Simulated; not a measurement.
# GaP (ordered beta-tin type): the structure under pressure

The task, for GaP (ordered beta-tin type): follow the structure under pressure.

Method: DFT r2SCAN, scalar-relativistic, plane waves, PAW.

## 1. Starting point

It takes space group I-4m2 (No. 119, tetragonal). Conventional cell: a = 4.750 Å, b = 4.750 Å, c = 2.550 Å, α = 90.00°, β = 90.00°, γ = 90.00°. Around Ga (site symmetry -4m2) lie 4 P at 2.46 Å and 2 Ga at 2.55 Å. P (site symmetry -4m2) is surrounded by 4 Ga at 2.46 Å and 2 P at 2.55 Å.

Coordinates:

```
Ga P
1.0
    -2.37500    2.37500    1.27500
     2.37500   -2.37500    1.27500
     2.37500    2.37500   -1.27500
Ga P
1 1
Cartesian
  0.0000 0.0000 0.0000
  0.0000 2.3750 0.6375
```

## 2. Cell and atoms relaxed at 24 GPa

input.yaml reads:

```yaml
crystal:
  lattice:
    - [-2.375, 2.375, 1.275]
    - [2.375, -2.375, 1.275]
    - [2.375, 2.375, -1.275]
  atoms:
    - { symbol: Ga, position: [0.0, 0.0, 0.0] }
    - { symbol: P, position: [0.75, 0.25, 0.5] }
scf:
  occupations: { method: gaussian, width: 0.1 }
output:
  forces: true
  stress: true
  eigenvalues: true
  write_density: true
  write_potential: true
  elf: true
  volumetric_format: npy
hamiltonian:
  xc: r2scan
basis:
  ecutwfc: 500
kpoints:
  mp_grid: { grid: [16, 16, 16] }
relax:
  f_tol: 0.005
  max_steps: 60
  cell: { stress_tol: 0.05, p_target: 24 }
```

Command:

```
$ dft run input.yaml --threads 4 --pin off --max-ram 10240MiB --backend cpu --events-out ev --progress --plain --runs-dir out
```

The program printed:

```text
Warning: RAYON_NUM_THREADS=4 ignored (pool sized by the plan → 4); use --threads N
Engine: dft, x86_64-unknown-linux-gnu
Pseudopotentials: kind: paw
Pseudopotential: Ga, paw, valence charge 13, recommended cutoff 500 eV (meta_gga), Ga.paw
Pseudopotential: P, paw, valence charge 5, recommended cutoff 500 eV (meta_gga), P.paw
Functional definition: r2SCAN
  parameter k0 = 0.174
  parameter k1 = 0.065
  parameter a1 = 4.9479
  exchange = r2scan_x(k0 = k0, k1 = k1, a1 = a1)
  correlation = r2scan_c
Crystal: 2 atoms, lattice volume = 28.767 Å³
Basis set: ecut = 500 eV, 733 PW (Γ), exchange–correlation on 108×108×108 points (64 copies of the dense FFT grid, shifted against one another)
Bands: 13, of which v1, the nominal top of the filled ones, is band 9 counted from 1 (8 counted from 0)
Symmetry: 8 space group operations
Space group: I-4m2 (ITA 119), of the structure as read, at distance tolerance 3.1e-5 Å
k-points: 349 of 4096 (time reversal used)
Non-local potential: Ga, projectors of the file, l = 0: 2, l = 1: 2, l = 2: 3, l = 3: 1
Non-local potential: P, projectors of the file, l = 0: 2, l = 1: 2, l = 2: 2
PAW form: soft (Blöchl's): semilocal exchange-correlation on the pseudo side does not see the compensation charge
PAW frozen core: Ga, regenerated for the run's functional (the file was generated under x = pbe(κ = 0.804, μ = 0.2195149727645171), c = pbe(β = 0.06672455060314922))
PAW frozen core: P, regenerated for the run's functional (the file was generated under x = pbe(κ = 0.804, μ = 0.2195149727645171), c = pbe(β = 0.06672455060314922))
PAW one-centre angular grid: Ga, 590 points (default); XC on 160 Gauss nodes
PAW one-centre angular grid: P, 302 points (default); XC on 160 Gauss nodes
Initial density: superposition of atomic densities (neutral atoms: chi_scale 0, normalization atom), corrected by the library's trained network
Initial wavefunctions: pseudopotential atomic-orbital guess
Functional: x = r2scan, c = r2scan; τ floored in thin density (d = 2e-4 eV/Å³)
SCF iter   1: F=—  HF=-4549.048463 eV  |F-HF|=—  |Δ(HF+E_count)|=         —  Δρ=9.85e-3  dr2=1.72e-2  dr2_τ=7.56e-3  ethr=1.77e-3  ⟨swp⟩=6.0  Hψ=29514  notcnv=0
preconditioner: auto → none  [metal: Δε(μ)=0.007 eV  Ē_g=17.161 eV  σ=0.100 eV  W_gap=0.04  n_scr=4 (ndim 8)  ℏωp=29.4 eV  f_vac=0.000  D(μ)=0.44/eV (n_scr^D=0)  sad-step TF]
SCF iter   2: F=—  HF=-4549.096678 eV  |F-HF|=—  |Δ(HF+E_count)|=   4.82e-2  Δρ=3.23e-3  dr2=1.50e-3  dr2_τ=1.07e-4  ethr=9.53e-5  ⟨swp⟩=2.0  Hψ=11810  notcnv=0  defer=56
SCF iter   3: F=—  HF=-4549.096877 eV  |F-HF|=—  |Δ(HF+E_count)|=   2.00e-4  Δρ=2.14e-3  dr2=6.14e-4  dr2_τ=1.85e-5  ethr=8.35e-6  ⟨swp⟩=2.1  Hψ=6329  notcnv=0  defer=56
SCF iter   4: F=—  HF=-4549.097207 eV  |F-HF|=—  |Δ(HF+E_count)|=   3.30e-4  Δρ=4.63e-4  dr2=1.04e-4  dr2_τ=2.87e-6  ethr=3.41e-6  ⟨swp⟩=2.0  Hψ=5888  notcnv=0  defer=56
SCF iter   5: F=—  HF=-4549.097183 eV  |F-HF|=—  |Δ(HF+E_count)|=   2.41e-5  Δρ=6.65e-5  dr2=9.96e-7  dr2_τ=2.28e-8  ethr=5.78e-7  ⟨swp⟩=2.0  Hψ=5412  notcnv=0  defer=56
SCF iter   6: F=—  HF=-4549.097184 eV  |F-HF|=—  |Δ(HF+E_count)|=   9.39e-7  Δρ=2.17e-5  dr2=1.14e-7  dr2_τ=2.68e-9  ethr=5.56e-10  ⟨swp⟩=11.5  Hψ=34780  notcnv=0
SCF iter   7: F=-4549.097184 eV  HF=-4549.097184 eV  |F-HF|=1.07e-9  |Δ(HF+E_count)|=   9.45e-8  Δρ=3.31e-6  dr2=4.46e-9  dr2_τ=4.22e-11  ethr=5.56e-10  ⟨swp⟩=7.9  Hψ=24168  notcnv=0
SCF 1 converged in 7 iterations: F = -4549.097184 eV  dr2 = 4.46e-9
relax step   1: F+E_penalty+E_count = -4549.09718393 eV  Δ(F+E_penalty+E_count) = +0.000e0 eV  max|allowed force component| = 5.378e-17 eV/Å  Δτ_max = 0.0000 Å  P = +14.823 GPa  Ω = 28.767 Å³  (7 SCF iters, dr2 threshold 1.00e-7 eV, accepted)
Crystal: 2 atoms, lattice volume = 27.235 Å³
Basis set: ecut = 500 eV, 713 PW (Γ), exchange–correlation on 108×108×108 points (64 copies of the dense FFT grid, shifted against one another)
Initial density: handed on by an earlier stage of this run
Initial wavefunctions: those handed on with the density
iter 1 solved again at ethr=4.86e-6 eV; its pass at ethr=3.10e-3 eV (dr2=8.74e-4 eV) is discarded
SCF iter   1: F=—  HF=-4548.892501 eV  |F-HF|=—  |Δ(HF+E_count)|=         —  Δρ=2.37e-3  dr2=8.94e-4  dr2_τ=5.90e-3  ethr=4.86e-6  ⟨swp⟩=2.3  Hψ=34693  notcnv=0
preconditioner: auto → none  [metal: Δε(μ)=0.063 eV  Ē_g=17.325 eV  σ=0.100 eV  W_gap=0.34  n_scr=4 (ndim 8)  ℏωp=30.2 eV  f_vac=0.000  D(μ)=0.34/eV (n_scr^D=0)]
SCF iter   2: F=—  HF=-4548.918154 eV  |F-HF|=—  |Δ(HF+E_count)|=   2.57e-2  Δρ=1.77e-3  dr2=8.49e-4  dr2_τ=1.97e-5  ethr=4.86e-6  ⟨swp⟩=2.0  Hψ=9023  notcnv=0
SCF iter   3: F=—  HF=-4548.918282 eV  |F-HF|=—  |Δ(HF+E_count)|=   1.28e-4  Δρ=7.12e-4  dr2=1.97e-4  dr2_τ=3.21e-6  ethr=4.72e-6  ⟨swp⟩=2.0  Hψ=5880  notcnv=0
SCF iter   4: F=—  HF=-4548.918252 eV  |F-HF|=—  |Δ(HF+E_count)|=   2.93e-5  Δρ=2.26e-4  dr2=7.12e-6  dr2_τ=1.21e-7  ethr=1.10e-6  ⟨swp⟩=2.0  Hψ=7654  notcnv=0
SCF iter   5: F=—  HF=-4548.918250 eV  |F-HF|=—  |Δ(HF+E_count)|=   2.22e-6  Δρ=9.77e-5  dr2=3.03e-6  dr2_τ=3.80e-8  ethr=3.96e-8  ⟨swp⟩=2.0  Hψ=7684  notcnv=0
SCF iter   6: F=—  HF=-4548.918249 eV  |F-HF|=—  |Δ(HF+E_count)|=   1.53e-6  Δρ=3.43e-5  dr2=5.33e-7  dr2_τ=1.43e-9  ethr=1.68e-8  ⟨swp⟩=2.1  Hψ=6605  notcnv=0
SCF iter   7: F=-4548.918248 eV  HF=-4548.918249 eV  |F-HF|=3.73e-8  |Δ(HF+E_count)|=   2.33e-7  Δρ=8.99e-6  dr2=4.08e-8  dr2_τ=1.53e-10  ethr=1.11e-9  ⟨swp⟩=9.2  Hψ=34005  notcnv=0
SCF 2 converged in 7 iterations: F = -4548.918248 eV  dr2 = 4.08e-8
  Residual-converged pass: ⟨swp⟩=1.0  Hψ=5934  notcnv=0  max |occ|·‖R‖ = 6.9e-9 eV (tolerance 1.0e-8 eV)  dr2=4.08e-8  dr2_τ=1.53e-10  dr2_onsite=1.27e-8  max |Δocc| = 7.0e-10
relax step   2: F+E_penalty+E_count = -4548.91824847 eV  Δ(F+E_penalty+E_count) = +1.789e-1 eV  max|allowed force component| = 5.378e-17 eV/Å  Δτ_max = 0.0000 Å  P = +24.450 GPa  Ω = 27.235 Å³  energy of the carried Pulay correction = +5.796e-4 eV  (7 SCF iters, dr2 threshold 2.00e-7 eV, accepted)
Crystal: 2 atoms, lattice volume = 27.258 Å³
iter 1 solved again at ethr=5.98e-7 eV; its pass at ethr=3.10e-3 eV (dr2=1.08e-4 eV) is discarded
SCF iter   1: F=—  HF=-4548.923743 eV  |F-HF|=—  |Δ(HF+E_count)|=         —  Δρ=5.57e-4  dr2=1.07e-4  dr2_τ=4.61e-5  ethr=5.98e-7  ⟨swp⟩=2.0  Hψ=31823  notcnv=0
preconditioner: auto → none  [metal: Δε(μ)=0.017 eV  Ē_g=17.340 eV  σ=0.100 eV  W_gap=0.09  n_scr=4 (ndim 8)  ℏωp=30.2 eV  f_vac=0.000  D(μ)=0.41/eV (n_scr^D=0)]
SCF iter   2: F=—  HF=-4548.923807 eV  |F-HF|=—  |Δ(HF+E_count)|=   6.39e-5  Δρ=1.98e-4  dr2=9.14e-6  dr2_τ=2.63e-7  ethr=5.95e-7  ⟨swp⟩=2.0  Hψ=5997  notcnv=0
SCF iter   3: F=—  HF=-4548.923806 eV  |F-HF|=—  |Δ(HF+E_count)|=   4.58e-7  Δρ=7.52e-5  dr2=1.41e-6  dr2_τ=2.20e-8  ethr=5.08e-8  ⟨swp⟩=2.1  Hψ=7299  notcnv=0
SCF iter   4: F=-4548.923806 eV  HF=-4548.923806 eV  |F-HF|=8.72e-9  |Δ(HF+E_count)|=   1.16e-8  Δρ=2.55e-5  dr2=8.26e-8  dr2_τ=1.88e-9  ethr=1.11e-9  ⟨swp⟩=7.2  Hψ=33536  notcnv=0
SCF 3 converged in 4 iterations: F = -4548.923806 eV  dr2 = 8.26e-8
relax step   3: F+E_penalty+E_count = -4548.92380611 eV  Δ(F+E_penalty+E_count) = -5.558e-3 eV  max|allowed force component| = 5.378e-17 eV/Å  Δτ_max = 0.0000 Å  P = +24.305 GPa  Ω = 27.258 Å³  energy of the carried Pulay correction = +5.729e-4 eV  (4 SCF iters, dr2 threshold 2.00e-7 eV, accepted)
[... 11 lines left out ...]
relax step   4: F+E_penalty+E_count = -4548.93277003 eV  Δ(F+E_penalty+E_count) = -8.964e-3 eV  max|allowed force component| = 5.725e-17 eV/Å  Δτ_max = 0.0000 Å  P = +24.039 GPa  Ω = 27.304 Å³  energy of the carried Pulay correction = +5.601e-4 eV  (5 SCF iters, dr2 threshold 2.00e-7 eV, accepted)
[... 10 lines left out ...]
relax step   5: F+E_penalty+E_count = -4548.93432723 eV  Δ(F+E_penalty+E_count) = -1.557e-3 eV  max|allowed force component| = 5.551e-17 eV/Å  Δτ_max = 0.0000 Å  P = +24.184 GPa  Ω = 27.314 Å³  energy of the carried Pulay correction = +5.612e-4 eV  (5 SCF iters, dr2 threshold 2.00e-7 eV, rejected (line search))
[... 12 lines left out ...]
relax step   6: F+E_penalty+E_count = -4548.93592861 eV  Δ(F+E_penalty+E_count) = -3.159e-3 eV  max|allowed force component| = 1.249e-16 eV/Å  Δτ_max = 0.0000 Å  P = +23.948 GPa  Ω = 27.322 Å³  energy of the carried Pulay correction = +5.548e-4 eV  (8 SCF iters, accepted)
[... 8 lines left out ...]
relax step   7: F+E_penalty+E_count = -4548.93533470 eV  Δ(F+E_penalty+E_count) = +5.939e-4 eV  max|allowed force component| = 5.551e-17 eV/Å  Δτ_max = 0.0000 Å  P = +24.037 GPa  Ω = 27.318 Å³  energy of the carried Pulay correction = +5.580e-4 eV  (4 SCF iters, dr2 threshold 7.00e-8 eV, accepted)
[... 8 lines left out ...]
relax step   8: F+E_penalty+E_count = -4548.93544674 eV  Δ(F+E_penalty+E_count) = -1.120e-4 eV  max|allowed force component| = 5.378e-17 eV/Å  Δτ_max = 0.0000 Å  P = +24.002 GPa  Ω = 27.319 Å³  energy of the carried Pulay correction = +5.571e-4 eV  (4 SCF iters, dr2 threshold 4.75e-8 eV, accepted)
Initial wavefunctions: pseudopotential atomic-orbital guess (no wavefunctions were taken with the density)
iter 1 solved again at ethr=7.45e-7 eV; its pass at ethr=3.10e-3 eV (dr2=1.34e-4 eV) is discarded
SCF iter   1: F=—  HF=-4548.934949 eV  |F-HF|=—  |Δ(HF+E_count)|=         —  Δρ=8.51e-5  dr2=6.02e-7  dr2_τ=5.64e-7  ethr=7.45e-7  ⟨swp⟩=2.3  Hψ=39465  notcnv=0
preconditioner: auto → none  [metal: Δε(μ)=0.030 eV  Ē_g=17.332 eV  σ=0.100 eV  W_gap=0.17  n_scr=4 (ndim 8)  ℏωp=30.1 eV  f_vac=0.000  D(μ)=0.39/eV (n_scr^D=0)]
SCF iter   2: F=—  HF=-4548.934951 eV  |F-HF|=—  |Δ(HF+E_count)|=   1.48e-6  Δρ=4.78e-5  dr2=2.21e-7  dr2_τ=1.85e-8  ethr=3.35e-9  ⟨swp⟩=2.0  Hψ=7609  notcnv=0
SCF iter   3: F=—  HF=-4548.934951 eV  |F-HF|=—  |Δ(HF+E_count)|=   2.33e-7  Δρ=9.54e-6  dr2=3.81e-8  dr2_τ=9.29e-10  ethr=1.23e-9  ⟨swp⟩=2.0  Hψ=7536  notcnv=0
SCF iter   4: F=—  HF=-4548.934951 eV  |F-HF|=—  |Δ(HF+E_count)|=   2.10e-8  Δρ=4.15e-6  dr2=1.61e-9  dr2_τ=7.09e-11  ethr=2.11e-10  ⟨swp⟩=2.0  Hψ=7677  notcnv=0
SCF iter   5: F=—  HF=-4548.934951 eV  |F-HF|=—  |Δ(HF+E_count)|=   2.10e-9  Δρ=7.63e-7  dr2=1.50e-10  dr2_τ=2.60e-12  ethr=8.96e-12  ⟨swp⟩=2.3  Hψ=7441  notcnv=0
SCF iter   6: F=-4548.934951 eV  HF=-4548.934951 eV  |F-HF|=4.55e-12  |Δ(HF+E_count)|=  3.82e-11  Δρ=3.52e-7  dr2=1.46e-11  dr2_τ=5.74e-13  ethr=1.00e-12  ⟨swp⟩=7.0  Hψ=24304  notcnv=0
SCF 9 converged in 6 iterations: F = -4548.934951 eV  dr2 = 1.46e-11
relax step   9: F+E_penalty+E_count = -4548.93495118 eV  Δ(F+E_penalty+E_count) = +4.956e-4 eV  max|allowed force component| = 5.551e-17 eV/Å  Δτ_max = 0.0000 Å  P = +23.992 GPa  Ω = 27.319 Å³  stress off target by 2.13e-2 GPa  SCF on the basis re-selected at this cell (its energy is not comparable with the rows above)  (6 SCF iters)
basis re-selected at this cell: Δ(F+E_penalty+E_count) = +4.956e-4 eV, ΔP = -0.010 GPa vs the last step (what re-selecting the basis moved, of the pressure what is left beyond the Pulay correction that the steps carried, after the strain that the cell walked since its last selection, with what the two solves' SCF thresholds leave and, on support functions, any second-order correction that the steps lacked; it is no measure of the basis error at this ecutwfc). This SCF's stress stands 2.13e-2 GPa from its target on what of the cell is left free (relax.cell.stress_tol is 5.00e-2 GPa) and its largest allowed force component is 5.55e-17 eV/Å (relax.f_tol is 5.00e-3 eV/Å): within both
SCF converged after 6 iterations
Free energy (F): -4548.934951 eV
Harris-Foulkes:  -4548.934951 eV  (|F-HF|=4.55e-12)
Internal energy: -4548.932980 eV  (E = F + TS)
E sigma→0 (E₀):  -4548.933966 eV
Entropy (-TS):   -0.001971 eV (-0.985 meV/atom)
Fermi energy:    13.408135 eV
--- Per-component energies (eV) ---
  E_band       = 27.949862
  E_kinetic    = 191.917962
  E_local      = -1832.653835  (includes V_loc(G=0)·N_el)
  E_nonlocal   = 459.374230
  E_hartree    = 880.883845
  E_xc         = -124.253410
  E_vxc        = -129.703228  (∫ρ·V_xc dr)
  E_paw        = -2577.645113  (= ΣΔE_a)
  E_vpaw       = -429.095229  (= ΣTr[D̂ρ^β])
  E_aug_tail   = -0.000041  (compensation charges beyond the density's cutoff)
  E_vtau       = 6.342276  (kinetic-family band-sum trace: ∫τ·v_τ [+ j·A + Jᵃ·Aᵃ] dr)
  E_ewald      = -1545.812707
  E_core_change = -0.743912  (= ΣΔE_core)
  E_smearing   = -0.001971  (= −TS)
  E_closure    = -0.000000  (closes the sum)
  Σ components = -4548.934951   (vs F -4548.934951, Δ=0.00e0)
--- Forces (eV/Å), atoms counted from 1 ---
  atom   1  Ga     0.00000000     0.00000000    -0.00000000
  atom   2  P     -0.00000000     0.00000000     0.00000000
  max |Σ_I F_I| component: 1.11e-16 eV/Å
--- Stress (GPa, compression-positive) ---
       23.978723       0.000000       0.000000
        0.000000      23.978723       0.000000
        0.000000       0.000000      24.017698
  P = ⅓ Tr σ = 23.9917 GPa (239.917 kbar)
--- Band table (eV; the first three rows and the last of 349) ---
  k-point 0: bands = ["-3.2770", "-2.7950", "-2.5755", "-2.5385", "-2.3593", "-2.3593", "9.8305", "9.8305", "11.3656", "16.4261", "19.8395", "24.1623", "24.1623"]
  k-point 1: bands = ["-3.2322", "-2.7886", "-2.5729", "-2.5423", "-2.3585", "-2.3580", "9.0575", "9.8886", "12.0043", "16.6816", "19.7814", "22.7954", "23.7760"]
  k-point 2: bands = ["-3.1109", "-2.7595", "-2.5647", "-2.5532", "-2.3549", "-2.3542", "7.7954", "10.0612", "12.8646", "17.4324", "19.6021", "21.4518", "23.0245"]
  k-point 348: bands = ["-3.1117", "-2.9058", "-2.3871", "-2.3320", "-2.3320", "1.9325", "5.2930", "5.2930", "6.0033", "18.1758", "20.2761", "27.9322", "27.9322"]
--- Relaxed structure (8 steps of the walk, 7 accepted, 1 SCFs on fresh bases) ---
  F+E_penalty+E_count = -4548.93495118 eV   max|allowed force component| = 5.551e-17 eV/Å   (the final SCF, on the basis selected at the relaxed cell)
  cell:  # Å, volume = 27.3187 Å³
    - [-2.30355580240885, 2.30355580240885, 1.2870727888934637]
    - [2.30355580240885, -2.30355580240885, 1.2870727888934637]
    - [2.30355580240885, 2.30355580240885, -1.2870727888934637]
  atoms:
    - { symbol: Ga, position: [-6.3651641327946994e-34, -9.207296663956524e-34, -2.732927834169648e-34] }
    - { symbol: P, position: [0.75, 0.25, 0.5] }
```

Run time: 2.2 min. Hardware: 4 threads of Intel Xeon at 2.70GHz, shared host; peak memory 0.68 GiB.

Relaxation path:

```csv
step,energy from step 1 (eV/cell),largest force component (eV/Å),pressure (GPa),volume (Å³)
1,0.0000,0.0000,14.82,28.77
2,0.1789,0.0000,24.45,27.23
3,0.1734,0.0000,24.31,27.26
4,0.1644,0.0000,24.04,27.30
5,0.1629,0.0000,24.18,27.31
6,0.1613,0.0000,23.95,27.32
7,0.1618,0.0000,24.04,27.32
8,0.1617,0.0000,24.00,27.32
9,0.1622,0.0000,23.99,27.32
```

Step 1 is the start. Step 9 repeats the geometry before it on a plane-wave basis chosen anew for that cell, so its energy need not be comparable with the rows above. Step 5 was tried and not accepted.

Lengths and angles in the start's conventional setting:

«Before» is this run's own start.

|  | before | after | change |
| --- | --- | --- | --- |
| a (Å) | 4.750 | 4.607 | -3.0 % |
| b (Å) | 4.750 | 4.607 | -3.0 % |
| c (Å) | 2.550 | 2.574 | +0.9 % |
| volume (Å³/atom) | 14.38 | 13.66 | -5.0 % |
| shortest distance (Å) | 2.459 | 2.392 | -2.7 % |
| space group (0.01 Å) | I-4m2 | I-4m2 | same |

Forces and stress were held to the start's 8 operations: a distortion of lower symmetry was not tested.

Axes a, b and c in the maps are those of this run's conventional cell (a, b, c = 4.607, 4.607, 2.574 Å).

Density in a lattice plane of the grid's cell (edges 4.61 and 2.57 Å, at 0.000 of the third edge), which holds Ga and P.

Ten even steps from ' ' (0.04 e/Å³) to '@' (52.38 e/Å³):
```
**==..                                      ..==
....                                          ..
                                                
                                                
                                                
                                                
                                                
                                                
                                                
....                                          ..
**==..                                      ..==
@@**::                                      ::**
```
Columns run along the first of these edges and rows up along the second, over one cell in 24 and 12 even steps from the bottom left corner. Atoms in the plane (fractional): Ga at (0.00, 0.00), P at (0.50, 0.25).

ELF in the same plane.

Ten even steps from '0' (0.00) to '9' (0.88):
```
000123467888888876432100
001222345667776654322210
222222223466766432222222
333222223567776532222233
443322235678887653222334
554433467777777776433445
444445688742124788654444
333346899720002799864333
222346899710001799864322
001235899830003899853210
000134799963126999743100
510123689987778998632101
```
Columns run along the first of these edges and rows up along the second, over one cell in 24 and 12 even steps from the bottom left corner. Atoms in the plane (fractional): Ga at (0.00, 0.00), P at (0.50, 0.25).

Both are smooth fields of the valence electrons: close to the nuclei they are not physical.

Maxima of ELF outside the ion cores: 0.88 on the P–Ga line, 0.8 Å from P; 0.77 in the shell around P, 0.8 Å from P.

(Part 1 of 3 ends here.)
